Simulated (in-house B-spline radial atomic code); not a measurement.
**Fm¹⁰⁺: binding energies from hole states**

How much more does a second hole in Fm¹⁰⁺ cost because of the first?

Method: Dirac-Hartree-Fock, average of configuration, Fermi nucleus, basis-set limit. Code: in-house B-spline radial atomic code version 1.

## 1. What is computed

```
element       : fermium (Z = 100)
charge        : +10
electrons     : 90
configuration : [Rn] 5f4
Hamiltonian   : Dirac-Coulomb
nucleus       : Fermi, rms radius 5.885 fm
```

The outer shells:

[Rn] 5f4
```
[Rn] core
5f [↑ ][↑ ][↑ ][↑ ][  ][  ][  ]
```

The boxes draw the filling by Hund's rule, which heavy ions in jj coupling don't follow; these runs average over all states of the configuration.

Settings, as recorded:

```ini
Z = 100
electrons = 90.0
configuration = [Rn] 5f4
hamiltonian = dirac
method = hf
spin_polarised = False
nucleus = fermi
rms_radius = 5.885171946257791
mass_number = 257
atomic_mass = 257.095105419
speed_of_light = 137.035999084
```

This reference run was done before. Its total energy is -34837.170039 hartree, and its levels are (the highest eight at most):

```
orbital  occupation  energy (eV)  <r> (bohr)
  5p3/2           4      -474.99      0.6555
  5d3/2           4      -344.60      0.7083
  5d5/2           6      -328.81      0.7318
  6s1/2           2      -230.80       1.137
  6p1/2           2      -197.28       1.203
  5f5/2     1.71429      -186.30      0.8733
  5f7/2     2.28571      -183.52      0.8867
  6p3/2           4      -171.79       1.346
```

Single holes known from earlier runs (ΔSCF): 2p1/2 26989.0 eV, 4s 2170.42 eV, 4p3/2 1590.57 eV, 4d5/2 1208.57 eV, 4f5/2 793.70 eV, 5d3/2 341.37 eV, 5d5/2 325.82 eV, 6s 230.05 eV, 6p3/2 171.30 eV.

## 2. The 2p1/2 and 4p3/2 holes

In configurations, a minus sign after the shell means j = l − 1/2 and a plus sign j = l + 1/2; the count of electrons follows.

The settings differ from step 1 so:

```diff
@@ -1,4 +1,4 @@
 Z = 100
-electrons = 90.0
-configuration = [Rn] 5f4
+electrons = 88.0
+configuration = 1s2 2s2 2p-1 2p+4 3s2 3p6 3d10 4s2 4p-2 4p+3 4d10 4f14 5s2 5p6 5d10 5f4 6s2 6p6
 hamiltonian = dirac
```

The program writes no log. Results of the run, from its result record (rounded, main fields):

```text
{
  "status": "converged",
  "iterations": 10,
  "energy [hartree]": {"total": -33784.3197801, "kinetic": 43091.3475629, "nuclear": -88032.0995163, "coulomb": 11654.1927659, "exact_exchange": -497.760592616},
  "breit [hartree]": {"gaunt": 51.50885, "retardation": -5.419003, "frequency_dependence": -1.524926},
  "qed [hartree]": {"self_energy": 48.81054, "uehling": -13.9408, "wichmann_kroll": 0.8072708},
  "recoil [hartree]": 0.04257512,
  "total_with_corrections [hartree]": -33704.0352705,
  "orbitals [hartree, bohr; first row names the columns]": [
    ["name", "occ", "eps", "<r>"],
    ["1s1/2", 2.0, -5292.3314, 0.011995],
    ["2s1/2", 2.0, -1045.1172, 0.049267],
    ["2p1/2", 1.0, -1015.2347, 0.039519],
    ["2p3/2", 4.0, -796.32111, 0.050608],
    ["3s1/2", 2.0, -283.46191, 0.12836],
    ["3p1/2", 2.0, -267.95876, 0.11978],
    ["3p3/2", 4.0, -216.24114, 0.13989],
    ["3d3/2", 4.0, -192.37038, 0.11985],
    ["3d5/2", 6.0, -182.45806, 0.12553],
    ["4s1/2", 2.0, -84.849527, 0.27557],
    ["4p1/2", 2.0, -77.721698, 0.27226],
    ["4p3/2", 3.0, -63.367467, 0.30993],
    ["4d3/2", 4.0, -51.810045, 0.30141],
    ["4d5/2", 6.0, -49.108482, 0.3119],
    ["4f5/2", 6.0, -33.856723, 0.29343],
    ["4f7/2", 8.0, -33.079404, 0.29846],
    ["5s1/2", 2.0, -27.175178, 0.55413],
    ["5p1/2", 2.0, -23.989982, 0.56777],
    ["5p3/2", 4.0, -20.048575, 0.63586],
    ["5d3/2", 4.0, -15.13641, 0.68068],
    ["5d5/2", 6.0, -14.499397, 0.70236],
    ["5f5/2", 1.7143, -8.9734023, 0.8103],
    ["5f7/2", 2.2857, -8.8458752, 0.82225],
    ["6s1/2", 2.0, -10.245531, 1.0871],
    ["6p1/2", 2.0, -8.9392969, 1.1418],
    ["6p3/2", 4.0, -7.8714076, 1.2699]
  ],
  "sum_r [bohr^k]": {"-1": 880.6147, "1": 36.43389, "2": 27.91163},
  "energy_minus_base [hartree]": 1052.85026,
  "energy_minus_base_with_corrections [hartree]": 1047.34007
}
```

Wall time 1.6 s (1 thread, shared host).

energy_minus_base is the energy less that of the reference run.

## 3. The 4s and 4f5/2 holes

Settings, as recorded:

```ini
Z = 100
electrons = 88.0
configuration = 1s2 2s2 2p6 3s2 3p6 3d10 4s1 4p6 4d10 4f-5 4f+8 5s2 5p6 5d10 5f4 6s2 6p6
hamiltonian = dirac
method = hf
spin_polarised = False
nucleus = fermi
rms_radius = 5.885171946257791
mass_number = 257
atomic_mass = 257.095105419
speed_of_light = 137.035999084
```

Results of the run:

```text
{
  "status": "converged",
  "iterations": 9,
  "energy [hartree]": {"total": -34726.2369626, "kinetic": 44659.0244628, "nuclear": -90751.4718883, "coulomb": 11888.4910511, "exact_exchange": -522.280588164},
  "breit [hartree]": {"gaunt": 57.09339, "retardation": -5.955007, "frequency_dependence": -1.516281},
  "qed [hartree]": {"self_energy": 49.05411, "uehling": -14.02932, "wichmann_kroll": 0.8150951},
  "recoil [hartree]": 0.04018805,
  "total_with_corrections [hartree]": -34640.7347943,
  "orbitals [hartree, bohr; first row names the columns]": [
    ["name", "occ", "eps", "<r>"],
    ["1s1/2", 2.0, -5268.3743, 0.012005],
    ["2s1/2", 2.0, -1033.6905, 0.049467],
    ["2p1/2", 2.0, -999.41574, 0.039565],
    ["2p3/2", 4.0, -784.34892, 0.050911],
    ["3s1/2", 2.0, -279.79068, 0.12934],
    ["3p1/2", 2.0, -264.13333, 0.12084],
    ["3p3/2", 4.0, -213.04646, 0.14099],
    ["3d3/2", 4.0, -188.74023, 0.12111],
    ["3d5/2", 6.0, -179.07801, 0.12696],
    ["4s1/2", 1.0, -84.473939, 0.27834],
    ["4p1/2", 2.0, -76.735906, 0.27439],
    ["4p3/2", 4.0, -62.560616, 0.31124],
    ["4d3/2", 4.0, -51.10617, 0.30428],
    ["4d5/2", 6.0, -48.679415, 0.31468],
    ["4f5/2", 5.0, -33.64471, 0.29577],
    ["4f7/2", 8.0, -32.982919, 0.30078],
    ["5s1/2", 2.0, -27.0158, 0.55611],
    ["5p1/2", 2.0, -23.851895, 0.57069],
    ["5p3/2", 4.0, -19.94459, 0.64003],
    ["5d3/2", 4.0, -15.043182, 0.68475],
    ["5d5/2", 6.0, -14.422263, 0.70625],
    ["5f5/2", 1.7143, -8.9590195, 0.81363],
    ["5f7/2", 2.2857, -8.8553196, 0.82342],
    ["6s1/2", 2.0, -10.208109, 1.0909],
    ["6p1/2", 2.0, -8.908479, 1.1459],
    ["6p3/2", 4.0, -7.8446158, 1.2745]
  ],
  "sum_r [bohr^k]": {"-1": 907.8091, "1": 36.41728, "2": 28.09186},
  "energy_minus_base [hartree]": 110.933076,
  "energy_minus_base_with_corrections [hartree]": 110.640549
}
```

It took 1.5 s on 1 thread, shared host.

Radial density 4πr²n(r) and radial functions P(r) = rR(r):

```
r (bohr)      4πr²n    4s1/2   4f7/2    5f7/2
 0.00136      51.78   0.4484  0.0000   0.0000
 0.00208      80.57   0.5432  0.0000   0.0000
 0.00319      116.2   0.6183  0.0000   0.0000
 0.00488      149.1   0.6280  0.0000   0.0000
 0.00748      163.3   0.5021  0.0002   0.0001
  0.0115      151.1   0.1611  0.0009   0.0004
  0.0175      142.5  -0.3754  0.0041   0.0020
  0.0269      176.0  -0.8806  0.0181   0.0087
  0.0411      195.1  -0.7572  0.0703   0.0337
  0.0630      162.1   0.3636  0.2381   0.1132
  0.0964      192.0   1.3600  0.6521   0.3035
   0.148      147.7   0.1605  1.3521   0.5912
   0.226      136.7  -2.0086  1.9038   0.6725
   0.346      95.28  -1.7688  1.6300   0.0923
   0.530      53.11  -0.4271  0.7192  -0.9069
   0.811      31.63  -0.0267  0.1320  -1.2175
    1.24      12.90   0.0014  0.0078  -0.6444
    1.90      1.477   0.0006  0.0002  -0.1274
    2.91   0.009560   0.0000  0.0000  -0.0061
    4.46  8.309e-07   0.0000  0.0000   0.0000
```

On the record's full grid the radial density has clear maxima near r = 0.0075, 0.041, 0.096, 0.23 bohr.

## 4. The 5d5/2 and 5d3/2 holes

Settings, as recorded:

```ini
Z = 100
electrons = 88.0
configuration = 1s2 2s2 2p6 3s2 3p6 3d10 4s2 4p6 4d10 4f14 5s2 5p6 5d-3 5d+5 5f4 6s2 6p6
hamiltonian = dirac
method = hf
spin_polarised = False
nucleus = fermi
rms_radius = 5.885171946257791
mass_number = 257
atomic_mass = 257.095105419
speed_of_light = 137.035999084
```

Results of the run:

```text
{
  "status": "converged",
  "iterations": 9,
  "energy [hartree]": {"total": -34811.6492715, "kinetic": 44791.4515357, "nuclear": -91093.2046682, "coulomb": 12020.2058214, "exact_exchange": -530.101960417},
  "breit [hartree]": {"gaunt": 57.2462, "retardation": -5.968589, "frequency_dependence": -1.510692},
  "qed [hartree]": {"self_energy": 49.24823, "uehling": -14.08897, "wichmann_kroll": 0.8182959},
  "recoil [hartree]": 0.04032708,
  "total_with_corrections [hartree]": -34725.8644679,
  "orbitals [hartree, bohr; first row names the columns]": [
    ["name", "occ", "eps", "<r>"],
    ["1s1/2", 2.0, -5265.6248, 0.012005],
    ["2s1/2", 2.0, -1031.2489, 0.049465],
    ["2p1/2", 2.0, -996.86547, 0.039567],
    ["2p3/2", 4.0, -781.84666, 0.050914],
    ["3s1/2", 2.0, -277.5214, 0.12928],
    ["3p1/2", 2.0, -261.78067, 0.1209],
    ["3p3/2", 4.0, -210.70106, 0.1411],
    ["3d3/2", 4.0, -186.40645, 0.12125],
    ["3d5/2", 6.0, -176.66749, 0.12706],
    ["4s1/2", 2.0, -82.628565, 0.27874],
    ["4p1/2", 2.0, -75.28393, 0.27585],
    ["4p3/2", 4.0, -61.233772, 0.31312],
    ["4d3/2", 4.0, -49.68018, 0.30732],
    ["4d5/2", 6.0, -47.178127, 0.31812],
    ["4f5/2", 6.0, -31.988075, 0.30063],
    ["4f7/2", 8.0, -31.302454, 0.30579],
    ["5s1/2", 2.0, -26.403642, 0.56292],
    ["5p1/2", 2.0, -23.186384, 0.57803],
    ["5p3/2", 4.0, -19.444979, 0.64909],
    ["5d3/2", 3.0, -14.674728, 0.69703],
    ["5d5/2", 5.0, -14.077922, 0.71908],
    ["5f5/2", 1.7143, -8.6704019, 0.83818],
    ["5f7/2", 2.2857, -8.5791606, 0.84878],
    ["6s1/2", 2.0, -10.10415, 1.1018],
    ["6p1/2", 2.0, -8.8072628, 1.1587],
    ["6p3/2", 4.0, -7.7684843, 1.2867]
  ],
  "sum_r [bohr^k]": {"-1": 911.2278, "1": 36.07719, "2": 27.96576},
  "energy_minus_base [hartree]": 25.5207675,
  "energy_minus_base_with_corrections [hartree]": 25.5108756
}
```

It took 1.5 s on 1 thread, shared host.

## 5. The 6s and 6p3/2 holes

Settings, as recorded:

```ini
Z = 100
electrons = 88.0
configuration = 1s2 2s2 2p6 3s2 3p6 3d10 4s2 4p6 4d10 4f14 5s2 5p6 5d10 5f4 6s1 6p-2 6p+3
hamiltonian = dirac
method = hf
spin_polarised = False
nucleus = fermi
rms_radius = 5.885171946257791
mass_number = 257
atomic_mass = 257.095105419
speed_of_light = 137.035999084
```

Results of the run:

```text
{
  "status": "converged",
  "iterations": 10,
  "energy [hartree]": {"total": -34821.8126042, "kinetic": 44796.3751925, "nuclear": -91164.6860161, "coulomb": 12078.6456993, "exact_exchange": -532.14747992},
  "breit [hartree]": {"gaunt": 57.24673, "retardation": -5.968804, "frequency_dependence": -1.509088},
  "qed [hartree]": {"self_energy": 49.22546, "uehling": -14.08291, "wichmann_kroll": 0.8179617},
  "recoil [hartree]": 0.04031075,
  "total_with_corrections [hartree]": -34736.0429364,
  "orbitals [hartree, bohr; first row names the columns]": [
    ["name", "occ", "eps", "<r>"],
    ["1s1/2", 2.0, -5264.8302, 0.012005],
    ["2s1/2", 2.0, -1030.4082, 0.049466],
    ["2p1/2", 2.0, -996.03825, 0.039568],
    ["2p3/2", 4.0, -781.00915, 0.050915],
    ["3s1/2", 2.0, -276.72491, 0.1293],
    ["3p1/2", 2.0, -260.9881, 0.12091],
    ["3p3/2", 4.0, -209.91431, 0.14112],
    ["3d3/2", 4.0, -185.62032, 0.12126],
    ["3d5/2", 6.0, -175.87805, 0.12707],
    ["4s1/2", 2.0, -81.887431, 0.27886],
    ["4p1/2", 2.0, -74.559643, 0.27591],
    ["4p3/2", 4.0, -60.508667, 0.3133],
    ["4d3/2", 4.0, -48.979354, 0.30714],
    ["4d5/2", 6.0, -46.46928, 0.31797],
    ["4f5/2", 6.0, -31.271062, 0.30108],
    ["4f7/2", 8.0, -30.582479, 0.30624],
    ["5s1/2", 2.0, -25.833262, 0.56687],
    ["5p1/2", 2.0, -22.704607, 0.58166],
    ["5p3/2", 4.0, -18.982651, 0.65444],
    ["5d3/2", 4.0, -14.190621, 0.70457],
    ["5d5/2", 6.0, -13.60022, 0.72705],
    ["5f5/2", 1.7143, -8.330653, 0.85701],
    ["5f7/2", 2.2857, -8.2196703, 0.86877],
    ["6s1/2", 1.0, -9.8390656, 1.1147],
    ["6p1/2", 2.0, -8.5180708, 1.1789],
    ["6p3/2", 3.0, -7.5431141, 1.312]
  ],
  "sum_r [bohr^k]": {"-1": 911.9424, "1": 35.43246, "2": 26.60829},
  "energy_minus_base [hartree]": 15.3574348,
  "energy_minus_base_with_corrections [hartree]": 15.3324072
}
```

It took 1.6 s on 1 thread, shared host.

## 6. The 4d5/2 and 4d5/2 holes

Settings, as recorded:

```ini
Z = 100
electrons = 88.0
configuration = 1s2 2s2 2p6 3s2 3p6 3d10 4s2 4p6 4d-4 4d+4 4f14 5s2 5p6 5d10 5f4 6s2 6p6
hamiltonian = dirac
method = hf
spin_polarised = False
nucleus = fermi
rms_radius = 5.885171946257791
mass_number = 257
atomic_mass = 257.095105419
speed_of_light = 137.035999084
```

Results of the run:

```text
{
  "status": "converged",
  "iterations": 9,
  "energy [hartree]": {"total": -34746.5002203, "kinetic": 44732.8491631, "nuclear": -90857.4019886, "coulomb": 11902.0812057, "exact_exchange": -524.028600376},
  "breit [hartree]": {"gaunt": 57.16102, "retardation": -5.953366, "frequency_dependence": -1.509956},
  "qed [hartree]": {"self_energy": 49.25651, "uehling": -14.09293, "wichmann_kroll": 0.818526},
  "recoil [hartree]": 0.04034852,
  "total_with_corrections [hartree]": -34660.7800693,
  "orbitals [hartree, bohr; first row names the columns]": [
    ["name", "occ", "eps", "<r>"],
    ["1s1/2", 2.0, -5268.044, 0.012005],
    ["2s1/2", 2.0, -1033.6486, 0.04946],
    ["2p1/2", 2.0, -999.3302, 0.039565],
    ["2p3/2", 4.0, -784.19887, 0.050906],
    ["3s1/2", 2.0, -279.5999, 0.12922],
    ["3p1/2", 2.0, -263.90574, 0.12083],
    ["3p3/2", 4.0, -212.73226, 0.14097],
    ["3d3/2", 4.0, -188.57101, 0.12113],
    ["3d5/2", 6.0, -178.69375, 0.12708],
    ["4s1/2", 2.0, -84.067016, 0.27762],
    ["4p1/2", 2.0, -76.86294, 0.27457],
    ["4p3/2", 4.0, -62.370034, 0.31144],
    ["4d3/2", 4.0, -51.164998, 0.30451],
    ["4d5/2", 4.0, -48.565251, 0.31669],
    ["4f5/2", 6.0, -33.50425, 0.2968],
    ["4f7/2", 8.0, -32.608146, 0.30168],
    ["5s1/2", 2.0, -27.02707, 0.55698],
    ["5p1/2", 2.0, -23.848425, 0.57101],
    ["5p3/2", 4.0, -19.926978, 0.64069],
    ["5d3/2", 4.0, -15.045048, 0.68503],
    ["5d5/2", 6.0, -14.378755, 0.7065],
    ["5f5/2", 1.7143, -8.9629977, 0.81336],
    ["5f7/2", 2.2857, -8.8330588, 0.82559],
    ["6s1/2", 2.0, -10.211909, 1.0908],
    ["6p1/2", 2.0, -8.9073134, 1.1461],
    ["6p3/2", 4.0, -7.8407258, 1.2751]
  ],
  "sum_r [bohr^k]": {"-1": 908.8698, "1": 36.39934, "2": 28.10333},
  "energy_minus_base [hartree]": 90.6698188,
  "energy_minus_base_with_corrections [hartree]": 90.5952743
}
```

Run time: 1.5 s. Hardware: 1 thread, shared host.

## 7. Binding energies

| two holes | ΔSCF (eV) | less the two single holes (eV) |
| --- | --- | --- |
| 2p1/2 and 4p3/2 | 28649.5 | 69.98 |
| 4s and 4f5/2 | 3018.64 | 54.52 |
| 5d5/2 and 5d3/2 | 694.46 | 27.26 |
| 6s and 6p3/2 | 417.90 | 16.55 |
| 4d5/2 and 4d5/2 | 2467.25 | 50.11 |

Two holes cost more than the sum of each, because the second electron leaves a more charged ion. The excess runs from 16.5 eV (6s and 6p3/2) to 70.0 eV (2p1/2 and 4p3/2); it tends to be largest where both holes are compact. Two partly filled shells share a symmetry and can mix in the average, which may lower the energy, in these hole states: 4s and 4f5/2; 4f5/2. Values are for the free ion, measured from the vacuum level.
